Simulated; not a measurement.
H5NSn, SMILES [NH2][SnH3], a geometry optimisation

Program: an electronic-structure code through its Python package.

Input file `h5nsn.xyz`:
```text
7

N    -0.52030   -1.27380    0.12350
Sn    0.07000    0.70960   -0.14120
H     0.02410   -1.82770   -0.48430
H    -0.30870   -1.46820    1.10490
H    -0.12050    1.17070   -1.83420
H    -0.87310    1.79180    0.87710
H     1.78980    0.82960    0.30850
```

The cells in order, each with its output:

In [1]:
```python
import itertools

import dft as az
from ase.data import atomic_numbers, covalent_radii
import numpy as np
```

In [2]:
```python
BASIS_SET = "def2-TZVP"
FUNCTIONAL = "cam_b3lyp"
```

In [3]:
```python
mol = az.Crystal.molecule_from_extxyz("h5nsn.xyz")
```

In [4]:
```python
job = mol.calculation()
job = job.basis(gaussian=BASIS_SET).functional(FUNCTIONAL)
symbols = [site.symbol for site in mol.cartesian_sites]
start = np.array([site.position_ang for site in mol.cartesian_sites], dtype=float)
def progress(event):
    if event["event"] == "relax_step":
        row = event["data"]
        print(f"step {row['step']:3d}  E = {row['lagrangian_ev']:.6f} eV  largest force component {row['allowed_force_max_ev_ang']:.4f} eV/A")
```

In [5]:
```python
summary = job.relax(force_tolerance=0.005, max_steps=100).session().plan().execute(on_event=progress).report
end = np.array(summary["positions_ang"])
```
```text
step   1  E = -7401.765371 eV  largest force component 2.0371 eV/A
step   2  E = -7401.883834 eV  largest force component 0.8585 eV/A
step   3  E = -7401.959377 eV  largest force component 0.2739 eV/A
step   4  E = -7401.963333 eV  largest force component 0.0309 eV/A
step   5  E = -7401.963427 eV  largest force component 0.0092 eV/A
step   6  E = -7401.963451 eV  largest force component 0.0018 eV/A
```

In [6]:
```python
print("reference energy %16.6f eV" % summary["reference_energy_ev"])
print("total energy     %16.6f eV" % summary["free_energy_ev"])
print("occupied orbitals outside the frozen core (up, down):", summary["n_occupied"], " frozen:", summary["n_frozen"], " virtual:", summary["n_virtual"])
```
```text
reference energy     -7401.963580 eV
total energy         -7401.963580 eV
occupied orbitals outside the frozen core (up, down): [17, 17]  frozen: 0  virtual: [94, 94]
```

In [7]:
```python
# pairs closer than 1.2 times the sum of covalent radii, before or after
radius = [covalent_radii[atomic_numbers[s]] for s in symbols]
span = lambda where, i, j: np.linalg.norm(where[i] - where[j])
bonded = [(i, j) for i, j in itertools.combinations(range(len(symbols)), 2) if min(span(start, i, j), span(end, i, j)) < 1.2 * (radius[i] + radius[j])]
print("pair        before    after (A)")
for i, j in bonded:
    print(f"{symbols[i]}{i}-{symbols[j]}{j}".ljust(10), f"{span(start, i, j):8.4f} {span(end, i, j):8.4f}")

charges = summary["charge_distribution"]
print("dipole moment", round(4.803205 * float(np.linalg.norm(charges["dipole_moment_e_ang"])), 3), "D")
print("Mulliken:", [(s, round(q, 3)) for s, q in zip(symbols, charges["mulliken_charges_e"])])
```
```text
pair        before    after (A)
N0-Sn1       2.0862   2.0275
N0-H2        0.9862   1.0103
N0-H3        1.0226   1.0103
Sn1-H4       1.7650   1.6996
Sn1-H5       1.7600   1.6996
Sn1-H6       1.7817   1.7110
dipole moment 1.068 D
Mulliken: [('N', -0.771), ('Sn', 0.581), ('H', 0.223), ('H', 0.223), ('H', -0.079), ('H', -0.079), ('H', -0.097)]
```

What to keep in mind:
- Total energies depend on the basis set; only differences at equal settings carry meaning.
- The end point is the stationary point reached from this start; no frequency run checks that it is a minimum, and the basis set is modest.
- def2 sets replace the cores of elements past krypton by effective core potentials.
- Run time: 22 s on 1 thread of AMD EPYC 7B13 (Zen 3), on a shared host, peak memory 0.29 GiB.
